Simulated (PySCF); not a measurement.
# C4H4F2O: electronic excitations at several levels of theory

Aim: compute the electronic excitations of C4H4F2O (`COC1=C(F)[C@@H]1F`) at several levels, and see how far they spread and what each costs.

Programs: PySCF 2.14.0, with density-fitted response routines of our own. Each step states its level of theory. These are calculated values for one molecule in the gas phase, unless marked as measured. Atoms are numbered from 0 throughout.

## Step 1: The molecule as given

11 atoms, charge 0, multiplicity 1; geometry from: GFN2-xTB. The atoms were then displaced at random by about 0.01 Å, so the start is not that level's minimum.

Bonds of the start (Å): C0–O1 1.46, O1–C2 1.33, C2–C3 1.26, C3–F4 1.34, C3–C5 1.46, C5–F6 1.39, C5–C2 1.48, C0–H7 1.09, C0–H8 1.07, C0–H9 1.08, C5–H10 1.08.

## Step 2: Relaxing the molecule at PBE0-D3(BJ)/def2-SVP

The job: settings as JSON, then the geometry in Å.

```
{"job": {"xc": "PBE0", "basis": "def2-SVP", "d3": "d3bj", "grid": 1, "shake": 0.01, "kind": "geom"}, "charge": 0, "multiplicity": 1}
C      1.838200    -0.175150    -0.280230
O      0.906790     0.936280    -0.159210
C     -0.381810     0.614280    -0.092180
C     -1.592390     0.933200     0.016300
F     -2.573420     1.845990     0.094370
C     -1.347570    -0.510420    -0.007280
F     -1.404570    -1.238570     1.180580
H      2.820050     0.256200    -0.067400
H      1.800460    -0.539520    -1.284310
H      1.571210    -0.950330     0.429610
H     -1.598840    -1.197780    -0.806000
```

Command:

```console
$ OMP_NUM_THREADS=1 python probes_run.py task.json out
```

One launch serves the whole session: the jobs run in the order shown.

The log of the run:

```text
step   0  E = -428.84328174  max force = 0.094370
step   1  E = -428.84499641  max force = 0.049049
step   2  E = -428.84845604  max force = 0.012491
step   3  E = -428.84983003  max force = 0.006736
step   4  E = -428.85015146  max force = 0.003661
step   5  E = -428.85019664  max force = 0.001566
step   6  E = -428.85022484  max force = 0.001203
step   7  E = -428.85023969  max force = 0.000674
step   8  E = -428.85024942  max force = 0.000294
optimisation converged
```

Run time: 46 s. Hardware: 1 thread of Arm Neoverse V2, shared host; peak memory 0.49 GiB.

Along the way:

```
step  energy from step 0 (eV)  largest force component (eV/Å)
   0                   0.0000                          4.8527
   1                  -0.0467                          2.5222
   2                  -0.1408                          0.6423
   3                  -0.1782                          0.3464
   4                  -0.1869                          0.1883
   5                  -0.1882                          0.0805
   6                  -0.1889                          0.0619
   7                  -0.1893                          0.0347
   8                  -0.1896                          0.0151
```

Distances of close pairs at the start and the end, largest changes first:

```
  bond  before (Å)  after (Å)  change (Å)
 C2–C3       1.257      1.304      +0.047
 C0–O1       1.455      1.418      -0.037
 C3–F4       1.342      1.308      -0.035
 C0–H8       1.069      1.102      +0.033
C5–H10       1.083      1.103      +0.020
 C0–H9       1.084      1.101      +0.017
 O1–C2       1.330      1.315      -0.015
 C5–F6       1.394      1.382      -0.012
```

The end geometry stands in the next job.

```
                         at the end point                value
  point group (found at 0.08 Å tolerance)                   C1
rotational constants (GHz, main isotopes)  3.814, 1.979, 1.375
                        dipole moment (D)                 2.87
```

## Step 3: TDDFT and polarisability: HF/def2-SVPD

The job: settings as JSON, then the geometry in Å.

```
{"job": {"kind": "uv", "xc": "HF", "basis": "def2-SVPD", "ip": true}, "charge": 0, "multiplicity": 1}
C      1.726329    -0.518084    -0.349945
O      1.100096     0.721744    -0.065791
C     -0.211383     0.676471     0.015552
C     -1.374221     1.237807     0.197316
F     -2.092308     2.309444     0.412073
C     -1.410183    -0.200992    -0.018521
F     -1.635165    -1.064062     1.037156
H      2.803757    -0.364522    -0.216911
H      1.529579    -0.831589    -1.387517
H      1.375430    -1.300618     0.341149
H     -1.789609    -0.690136    -0.931729
```

Level: TDDFT HF/def2-SVPD, vertical, gas phase, core orbitals frozen in the response.

The log of the run:

```text
final grid: 100736 points
cycle   1  E = -426.9349537254  dE =  1.831e+00  |g| = 8.021e-01  |ddm| = 5.286e+00
cycle   2  E = -427.0534494321  dE = -1.185e-01  |g| = 4.667e-01  |ddm| = 1.478e+00
cycle   3  E = -427.0932741814  dE = -3.982e-02  |g| = 8.968e-02  |ddm| = 7.858e-01
cycle   4  E = -427.0957509403  dE = -2.477e-03  |g| = 2.302e-02  |ddm| = 2.079e-01
cycle   5  E = -427.0959729515  dE = -2.220e-04  |g| = 5.733e-03  |ddm| = 1.048e-01
cycle   6  E = -427.0959930795  dE = -2.013e-05  |g| = 2.640e-03  |ddm| = 3.980e-02
cycle   7  E = -427.0959958726  dE = -2.793e-06  |g| = 8.247e-04  |ddm| = 1.270e-02
cycle   8  E = -427.0959962769  dE = -4.043e-07  |g| = 2.536e-04  |ddm| = 4.099e-03
cycle   9  E = -427.0959963220  dE = -4.510e-08  |g| = 8.711e-05  |ddm| = 1.116e-03
cycle  10  E = -427.0959963279  dE = -5.866e-09  |g| = 3.966e-05  |ddm| = 4.704e-04
cycle  11  E = -427.0959963292  dE = -1.293e-09  |g| = 1.425e-05  |ddm| = 1.817e-04
cycle  12  E = -427.0959963294  dE = -1.643e-10  |g| = 4.909e-06  |ddm| = 5.902e-05
converged SCF energy = -427.0959963294

Static polarisability (au): isotropic 48.119, principal 38.809 45.782 59.767

Singlet excitations
state   eV       nm        f      main configurations
  1   7.2743    170.4   0.03982   H->L 0.57, H->L+1 0.23
  2   7.9981    155.0   0.18823   H->L+6 0.37, H->L+5 0.20, H->L+10 0.08
  3   8.9419    138.7   0.02453   H->L+2 0.31, H->L+1 0.27, H->L 0.18
  4   9.1464    135.6   0.01264   H->L+2 0.48, H->L+1 0.19
  5   9.4961    130.6   0.00808   H-1->L+6 0.23, H-1->L+5 0.12, H-2->L+6 0.08
  6   9.6161    128.9   0.01090   H->L+3 0.59, H->L+1 0.11
  7   9.8931    125.3   0.02449   H->L+4 0.34
  8   9.9532    124.6   0.00889   H->L+4 0.23, H-2->L+6 0.09
  9  10.0725    123.1   0.10995   H-1->L 0.50, H-1->L+1 0.09
 10  10.3832    119.4   0.05941   H->L+9 0.21, H->L+5 0.09, H->L+13 0.09

Triplet excitations (Tamm-Dancoff, eV): 4.9160 6.7720 8.6570 8.7036
Vertical ionisation energy (delta-SCF) = 8.9485 eV
```

Run time: 16 s. Hardware: 1 thread of Arm Neoverse V2, shared host; peak memory 0.73 GiB.

The orbitals next to the gap, with their largest atomic shares:

```
orbital      eV                       atoms
 HOMO−3  -14.66   O1 27 %, C0 26 %, H8 14 %
 HOMO−2  -13.90   C3 21 %, C5 17 %, F6 14 %
 HOMO−1  -12.92   C5 29 %, C2 18 %, O1 17 %
   HOMO  -10.33   C3 30 %, C2 23 %, O1 17 %
   LUMO    2.27   C0 25 %, C3 16 %, C2 12 %
 LUMO+1    2.86   C3 24 %, C0 15 %, F4 14 %
 LUMO+2    3.28  O1 28 %, H10 18 %, C5 16 %
```

With each of the 10 states as a Gaussian band of 0.4 eV half-width at 1/e, the curve within the window shown has maxima at 155 nm (ε 7,700), 136 nm (ε 1,600), 123 nm (ε 7,100) L/(mol cm). Beyond the last state computed it falls off for lack of states. The curve at chosen wavelengths:

nm, ε (L/mol/cm) and a bar:
```
      116       1837 #######
      119       4826 ###################
      122       7014 ###########################
      124       6762 ##########################
      127       4447 #################
      130       2370 #########
      133       1641 ######
      135       1597 ######
      138       1540 #####
      141       1264 ####
      144       1331 #####
      146       2002 #######
      149       4116 ################
      152       6583 ##########################
      155       7687 ##############################
      157       7272 ############################
      160       5529 #####################
      163       3702 ##############
      166       2583 ##########
      168       2195 ########
      171       1832 #######
      174       1462 #####
      177       1032 ###
      179        756 ##
      182        421 #
      185        205
```

Ground-state properties from the same run:

```
           property  computed
  dipole moment (D)      3.19
polarisability (Å³)      7.13
 HOMO–LUMO gap (eV)     12.59
      −ε(HOMO) (eV)     10.33
```

## Step 4: TDDFT and polarisability: LDA/def2-SVPD

Same as in step 3 but for these lines:

```diff
@@ -1,2 +1,2 @@
-{"job": {"kind": "uv", "xc": "HF", "basis": "def2-SVPD", "ip": true}, "charge": 0, "multiplicity": 1}
+{"job": {"kind": "uv", "xc": "LDA", "basis": "def2-SVPD", "ip": true}, "charge": 0, "multiplicity": 1}
 C      1.726329    -0.518084    -0.349945
```

With the program's defaults for keys left out, this is: TDDFT LDA/def2-SVPD, vertical, gas phase, core orbitals frozen in the response.

The log of the run:

```text
coarse grid: 10088 points
cycle   1  E = -425.9972398363  dE =  1.086e+00  |g| = 6.371e-01  |ddm| = 5.084e+00
cycle   2  E = -425.7395781309  dE =  2.577e-01  |g| = 1.355e+00  |ddm| = 2.031e+00
cycle   3  E = -426.0585583484  dE = -3.190e-01  |g| = 2.508e-01  |ddm| = 1.441e+00
cycle   4  E = -426.0699354657  dE = -1.138e-02  |g| = 1.272e-01  |ddm| = 4.535e-01
cycle   5  E = -426.0732168648  dE = -3.281e-03  |g| = 3.762e-02  |ddm| = 1.633e-01
cycle   6  E = -426.0735376718  dE = -3.208e-04  |g| = 7.648e-03  |ddm| = 5.523e-02
cycle   7  E = -426.0735514232  dE = -1.375e-05  |g| = 1.902e-03  |ddm| = 1.184e-02
cycle   8  E = -426.0735521029  dE = -6.797e-07  |g| = 6.307e-04  |ddm| = 3.023e-03
final grid: 100736 points
cycle   9  E = -426.1356383019  dE = -4.572e-05  |g| = 5.266e-03  |ddm| = 1.112e-01
cycle  10  E = -426.1356245955  dE =  1.371e-05  |g| = 1.033e-02  |ddm| = 1.462e-02
cycle  11  E = -426.1356433430  dE = -1.875e-05  |g| = 1.102e-03  |ddm| = 9.365e-03
cycle  12  E = -426.1356435491  dE = -2.060e-07  |g| = 5.153e-04  |ddm| = 1.711e-03
cycle  13  E = -426.1356435980  dE = -4.896e-08  |g| = 2.652e-04  |ddm| = 8.129e-04
cycle  14  E = -426.1356436133  dE = -1.530e-08  |g| = 4.325e-05  |ddm| = 3.125e-04
cycle  15  E = -426.1356436137  dE = -3.804e-10  |g| = 1.309e-05  |ddm| = 9.564e-05
converged SCF energy = -426.1356436137

Static polarisability (au): isotropic 55.023, principal 43.075 52.562 69.434

Singlet excitations
state   eV       nm        f      main configurations
  1   5.7897    214.1   0.01739   H->L 0.70, H->L+1 0.28
  2   6.5723    188.6   0.00781   H->L+2 0.91
  3   6.7266    184.3   0.05749   H->L+1 0.41, H-1->L 0.22, H->L 0.17
  4   7.0744    175.3   0.00675   H->L+3 0.91
  5   7.1473    173.5   0.07702   H-1->L 0.67, H->L+4 0.09
  6   7.3242    169.3   0.02639   H-1->L+1 0.86
  7   7.3824    167.9   0.02882   H->L+4 0.84
  8   7.5244    164.8   0.01817   H-2->L 0.84
  9   7.6587    161.9   0.01527   H-2->L+1 0.93
 10   7.7568    159.8   0.03749   H->L+5 0.89

Triplet excitations (Tamm-Dancoff, eV): 5.1919 5.5999 6.4941 6.8020
Vertical ionisation energy (delta-SCF) = 9.5746 eV
```

Wall time 32 s (1 thread of Arm Neoverse V2, shared host); peak memory 0.52 GiB.

This run: HOMO -6.32 eV, LUMO -0.69 eV; lowest singlet 5.79 eV.

## Step 5: TDDFT and polarisability: PBE/def2-SVPD

Same as in step 4 but for these lines:

```diff
@@ -1,2 +1,2 @@
-{"job": {"kind": "uv", "xc": "LDA", "basis": "def2-SVPD", "ip": true}, "charge": 0, "multiplicity": 1}
+{"job": {"kind": "uv", "xc": "PBE", "basis": "def2-SVPD", "ip": true}, "charge": 0, "multiplicity": 1}
 C      1.726329    -0.518084    -0.349945
```

Level: TDDFT PBE/def2-SVPD, vertical, gas phase, core orbitals frozen in the response.

The log of the run:

```text
coarse grid: 10088 points
cycle   1  E = -428.7050839501  dE =  1.106e+00  |g| = 6.597e-01  |ddm| = 4.898e+00
cycle   2  E = -428.4483706972  dE =  2.567e-01  |g| = 1.367e+00  |ddm| = 2.098e+00
cycle   3  E = -428.7714127104  dE = -3.230e-01  |g| = 2.380e-01  |ddm| = 1.433e+00
cycle   4  E = -428.7815239403  dE = -1.011e-02  |g| = 1.224e-01  |ddm| = 4.599e-01
cycle   5  E = -428.7846183641  dE = -3.094e-03  |g| = 3.527e-02  |ddm| = 1.636e-01
cycle   6  E = -428.7849071294  dE = -2.888e-04  |g| = 6.985e-03  |ddm| = 5.700e-02
cycle   7  E = -428.7849188252  dE = -1.170e-05  |g| = 1.484e-03  |ddm| = 1.187e-02
cycle   8  E = -428.7849192171  dE = -3.919e-07  |g| = 5.855e-04  |ddm| = 2.659e-03
final grid: 100736 points
cycle   9  E = -428.8729193812  dE = -1.021e-05  |g| = 1.781e-02  |ddm| = 1.230e-01
cycle  10  E = -428.8727039110  dE =  2.155e-04  |g| = 3.845e-02  |ddm| = 5.253e-02
cycle  11  E = -428.8729758939  dE = -2.720e-04  |g| = 4.488e-03  |ddm| = 3.612e-02
cycle  12  E = -428.8729806934  dE = -4.799e-06  |g| = 1.257e-03  |ddm| = 6.241e-03
cycle  13  E = -428.8729810363  dE = -3.430e-07  |g| = 2.858e-04  |ddm| = 1.858e-03
cycle  14  E = -428.8729810529  dE = -1.653e-08  |g| = 7.013e-05  |ddm| = 4.605e-04
cycle  15  E = -428.8729810540  dE = -1.090e-09  |g| = 2.096e-05  |ddm| = 1.399e-04
cycle  16  E = -428.8729810540  dE = -7.503e-11  |g| = 7.849e-06  |ddm| = 3.123e-05
converged SCF energy = -428.8729810540

Static polarisability (au): isotropic 54.792, principal 42.798 52.434 69.144

Singlet excitations
state   eV       nm        f      main configurations
  1   5.7240    216.6   0.01610   H->L 0.93
  2   6.4053    193.6   0.00199   H->L+2 0.97
  3   6.7523    183.6   0.04567   H->L+1 0.51, H-1->L 0.35
  4   6.9391    178.7   0.01188   H->L+3 0.96
  5   7.1089    174.4   0.07363   H-1->L 0.49, H->L+4 0.27, H->L+1 0.13
  6   7.2585    170.8   0.05894   H->L+4 0.69, H-1->L 0.11, H->L+1 0.10
  7   7.3728    168.2   0.01220   H-1->L+1 0.94
  8   7.4932    165.5   0.00260   H-2->L 0.91
  9   7.6093    162.9   0.03479   H->L+5 0.85
 10   7.7066    160.9   0.00044   H-1->L+2 0.52, H-2->L+1 0.47

Triplet excitations (Tamm-Dancoff, eV): 5.0778 5.5246 6.2929 6.7563
Vertical ionisation energy (delta-SCF) = 9.3321 eV
```

It took 51 s on 1 thread of Arm Neoverse V2, shared host; peak memory 0.64 GiB.

Key values: HOMO -6.12 eV, LUMO -0.50 eV; lowest singlet 5.72 eV.

## Step 6: Ultraviolet spectrum: B3LYP/def2-SVPD

Same as in step 5 but for these lines:

```diff
@@ -1,2 +1,2 @@
-{"job": {"kind": "uv", "xc": "PBE", "basis": "def2-SVPD", "ip": true}, "charge": 0, "multiplicity": 1}
+{"job": {"kind": "uv", "xc": "B3LYP", "basis": "def2-SVPD", "ip": true}, "charge": 0, "multiplicity": 1}
 C      1.726329    -0.518084    -0.349945
```

Level: TDDFT B3LYP/def2-SVPD, vertical, gas phase, core orbitals frozen in the response.

The log of the run:

```text
coarse grid: 10088 points
cycle   1  E = -429.1699499590  dE =  1.239e+00  |g| = 6.820e-01  |ddm| = 4.758e+00
cycle   2  E = -429.0232202546  dE =  1.467e-01  |g| = 1.152e+00  |ddm| = 1.791e+00
cycle   3  E = -429.2475477126  dE = -2.243e-01  |g| = 1.154e-01  |ddm| = 1.110e+00
cycle   4  E = -429.2494846079  dE = -1.937e-03  |g| = 6.723e-02  |ddm| = 2.262e-01
cycle   5  E = -429.2504196105  dE = -9.350e-04  |g| = 1.629e-02  |ddm| = 8.782e-02
cycle   6  E = -429.2504777823  dE = -5.817e-05  |g| = 3.662e-03  |ddm| = 2.599e-02
cycle   7  E = -429.2504810132  dE = -3.231e-06  |g| = 4.148e-04  |ddm| = 6.273e-03
final grid: 100736 points
cycle   8  E = -429.3228419276  dE = -3.247e-05  |g| = 6.188e-03  |ddm| = 9.624e-02
cycle   9  E = -429.3228319724  dE =  9.955e-06  |g| = 9.846e-03  |ddm| = 1.527e-02
cycle  10  E = -429.3228490497  dE = -1.708e-05  |g| = 8.494e-04  |ddm| = 8.672e-03
cycle  11  E = -429.3228492001  dE = -1.504e-07  |g| = 2.089e-04  |ddm| = 1.227e-03
cycle  12  E = -429.3228492062  dE = -6.070e-09  |g| = 1.412e-04  |ddm| = 4.013e-04
cycle  13  E = -429.3228492104  dE = -4.241e-09  |g| = 2.589e-05  |ddm| = 1.753e-04
cycle  14  E = -429.3228492106  dE = -1.394e-10  |g| = 7.051e-06  |ddm| = 5.138e-05
converged SCF energy = -429.3228492106

Static polarisability (au): isotropic 52.811, principal 41.576 50.493 66.363

Singlet excitations
state   eV       nm        f      main configurations
  1   6.1195    202.6   0.02022   H->L 0.96
  2   6.9465    178.5   0.01325   H->L+2 0.71, H->L+1 0.23
  3   7.1474    173.5   0.10115   H->L+1 0.59, H->L+2 0.24, H-1->L 0.10
  4   7.4709    166.0   0.01328   H->L+3 0.94
  5   7.7154    160.7   0.01289   H->L+4 0.77, H-1->L 0.15
  6   7.8235    158.5   0.07297   H-1->L 0.56, H->L+4 0.18, H-1->L+1 0.12
  7   7.9801    155.4   0.03058   H-1->L+1 0.77, H-1->L 0.14
  8   8.1383    152.3   0.03513   H->L+5 0.95
  9   8.3294    148.9   0.02056   H-2->L 0.66, H-2->L+1 0.21
 10   8.4270    147.1   0.00571   H-2->L+1 0.66, H-2->L 0.27

Triplet excitations (Tamm-Dancoff, eV): 5.1314 5.8712 6.8670 7.2667
Vertical ionisation energy (delta-SCF) = 9.5860 eV
```

Wall time 46 s (1 thread of Arm Neoverse V2, shared host); peak memory 0.81 GiB.

In short: HOMO -7.19 eV, LUMO -0.05 eV; lowest singlet 6.12 eV.

## Step 7: TDDFT and polarisability: PBE0/def2-SVPD

Same as in step 6 but for these lines:

```diff
@@ -1,2 +1,2 @@
-{"job": {"kind": "uv", "xc": "B3LYP", "basis": "def2-SVPD", "ip": true}, "charge": 0, "multiplicity": 1}
+{"job": {"kind": "uv", "xc": "PBE0", "basis": "def2-SVPD", "ip": true}, "charge": 0, "multiplicity": 1}
 C      1.726329    -0.518084    -0.349945
```

Method: TDDFT PBE0/def2-SVPD, vertical, gas phase, core orbitals frozen in the response.

The log of the run:

```text
coarse grid: 10088 points
cycle   1  E = -428.7393668982  dE =  1.269e+00  |g| = 6.335e-01  |ddm| = 4.808e+00
cycle   2  E = -428.6452939708  dE =  9.407e-02  |g| = 9.801e-01  |ddm| = 1.604e+00
cycle   3  E = -428.8082070444  dE = -1.629e-01  |g| = 9.328e-02  |ddm| = 9.783e-01
cycle   4  E = -428.8094755531  dE = -1.269e-03  |g| = 5.114e-02  |ddm| = 1.889e-01
cycle   5  E = -428.8100186216  dE = -5.431e-04  |g| = 1.331e-02  |ddm| = 7.569e-02
cycle   6  E = -428.8100573515  dE = -3.873e-05  |g| = 2.542e-03  |ddm| = 2.208e-02
cycle   7  E = -428.8100588712  dE = -1.520e-06  |g| = 4.310e-04  |ddm| = 5.284e-03
final grid: 100736 points
cycle   8  E = -428.8752972275  dE = -2.156e-05  |g| = 1.022e-02  |ddm| = 8.506e-02
cycle   9  E = -428.8752696652  dE =  2.756e-05  |g| = 1.609e-02  |ddm| = 2.856e-02
cycle  10  E = -428.8753168733  dE = -4.721e-05  |g| = 1.349e-03  |ddm| = 1.622e-02
cycle  11  E = -428.8753172951  dE = -4.218e-07  |g| = 3.609e-04  |ddm| = 2.109e-03
cycle  12  E = -428.8753173215  dE = -2.639e-08  |g| = 1.368e-04  |ddm| = 6.576e-04
cycle  13  E = -428.8753173254  dE = -3.879e-09  |g| = 2.562e-05  |ddm| = 1.792e-04
cycle  14  E = -428.8753173255  dE = -1.329e-10  |g| = 8.172e-06  |ddm| = 6.494e-05
converged SCF energy = -428.8753173255

Static polarisability (au): isotropic 52.150, principal 41.094 49.814 65.541

Singlet excitations
state   eV       nm        f      main configurations
  1   6.3551    195.1   0.02164   H->L 0.94
  2   7.2301    171.5   0.06503   H->L+1 0.57, H->L+2 0.32
  3   7.3544    168.6   0.06454   H->L+2 0.61, H->L+1 0.27
  4   7.7514    160.0   0.01208   H->L+3 0.90
  5   7.9968    155.0   0.02011   H->L+4 0.39, H-1->L 0.29, H-1->L+1 0.20
  6   8.0641    153.7   0.03407   H->L+4 0.52, H-1->L+1 0.22, H-1->L 0.17
  7   8.1998    151.2   0.05563   H-1->L+1 0.51, H-1->L 0.39
  8   8.4315    147.0   0.03429   H->L+5 0.93
  9   8.5334    145.3   0.03860   H-2->L+1 0.61, H-2->L 0.20
 10   8.6733    142.9   0.00126   H-2->L 0.69, H-2->L+1 0.25

Triplet excitations (Tamm-Dancoff, eV): 5.1293 6.0639 7.1683 7.4636
Vertical ionisation energy (delta-SCF) = 9.5814 eV
```

Wall time 48 s (1 thread of Arm Neoverse V2, shared host); peak memory 0.81 GiB.

This run: HOMO -7.41 eV, LUMO 0.26 eV; lowest singlet 6.36 eV.

## Step 8: Ultraviolet spectrum: BHandHLYP/def2-SVPD

Same as in step 7 but for these lines:

```diff
@@ -1,2 +1,2 @@
-{"job": {"kind": "uv", "xc": "PBE0", "basis": "def2-SVPD", "ip": true}, "charge": 0, "multiplicity": 1}
+{"job": {"kind": "uv", "xc": "BHandHLYP", "basis": "def2-SVPD", "ip": true}, "charge": 0, "multiplicity": 1}
 C      1.726329    -0.518084    -0.349945
```

With the program's defaults for keys left out, this is: TDDFT BHandHLYP/def2-SVPD, vertical, gas phase, core orbitals frozen in the response.

The log of the run:

```text
coarse grid: 10088 points
cycle   1  E = -428.9631421302  dE =  1.454e+00  |g| = 6.939e-01  |ddm| = 4.585e+00
cycle   2  E = -428.9469284129  dE =  1.621e-02  |g| = 8.017e-01  |ddm| = 1.492e+00
cycle   3  E = -429.0556333635  dE = -1.087e-01  |g| = 6.927e-02  |ddm| = 8.005e-01
cycle   4  E = -429.0565406190  dE = -9.073e-04  |g| = 2.662e-02  |ddm| = 1.130e-01
cycle   5  E = -429.0566746022  dE = -1.340e-04  |g| = 1.364e-02  |ddm| = 5.290e-02
cycle   6  E = -429.0567159597  dE = -4.136e-05  |g| = 2.063e-03  |ddm| = 2.004e-02
cycle   7  E = -429.0567170642  dE = -1.105e-06  |g| = 5.484e-04  |ddm| = 3.990e-03
final grid: 100736 points
cycle   8  E = -429.1045060295  dE = -1.612e-05  |g| = 2.956e-03  |ddm| = 5.926e-02
cycle   9  E = -429.1045058498  dE =  1.797e-07  |g| = 3.292e-03  |ddm| = 7.355e-03
cycle  10  E = -429.1045076560  dE = -1.806e-06  |g| = 2.261e-04  |ddm| = 2.818e-03
cycle  11  E = -429.1045076657  dE = -9.682e-09  |g| = 1.116e-04  |ddm| = 4.276e-04
cycle  12  E = -429.1045076688  dE = -3.143e-09  |g| = 2.035e-05  |ddm| = 1.895e-04
cycle  13  E = -429.1045076689  dE = -8.822e-11  |g| = 9.529e-06  |ddm| = 4.334e-05
converged SCF energy = -429.1045076689

Static polarisability (au): isotropic 50.437, principal 40.063 48.145 63.101

Singlet excitations
state   eV       nm        f      main configurations
  1   6.6528    186.4   0.02666   H->L 0.82, H->L+1 0.13
  2   7.5324    164.6   0.14430   H->L+2 0.68, H->L+1 0.12
  3   7.8654    157.6   0.01660   H->L+1 0.65, H->L 0.13
  4   8.2200    150.8   0.01579   H->L+3 0.72, H->L+2 0.10
  5   8.5261    145.4   0.01105   H->L+4 0.74, H->L+2 0.09
  6   8.5993    144.2   0.01897   H-1->L+2 0.52, H-1->L 0.21
  7   8.8352    140.3   0.06001   H-1->L 0.55, H-1->L+2 0.17
  8   8.9180    139.0   0.03765   H->L+5 0.84
  9   9.0942    136.3   0.04295   H-2->L+2 0.58, H-2->L+3 0.10
 10   9.3701    132.3   0.03797   H->L+6 0.50, H-2->L 0.15, H->L+9 0.11

Triplet excitations (Tamm-Dancoff, eV): 5.1475 6.3274 7.7230 7.9336
Vertical ionisation energy (delta-SCF) = 9.6637 eV
```

Wall time 48 s (1 thread of Arm Neoverse V2, shared host); peak memory 0.81 GiB.

In short: HOMO -8.59 eV, LUMO 0.75 eV; lowest singlet 6.65 eV.

[end of part 1 of 2]
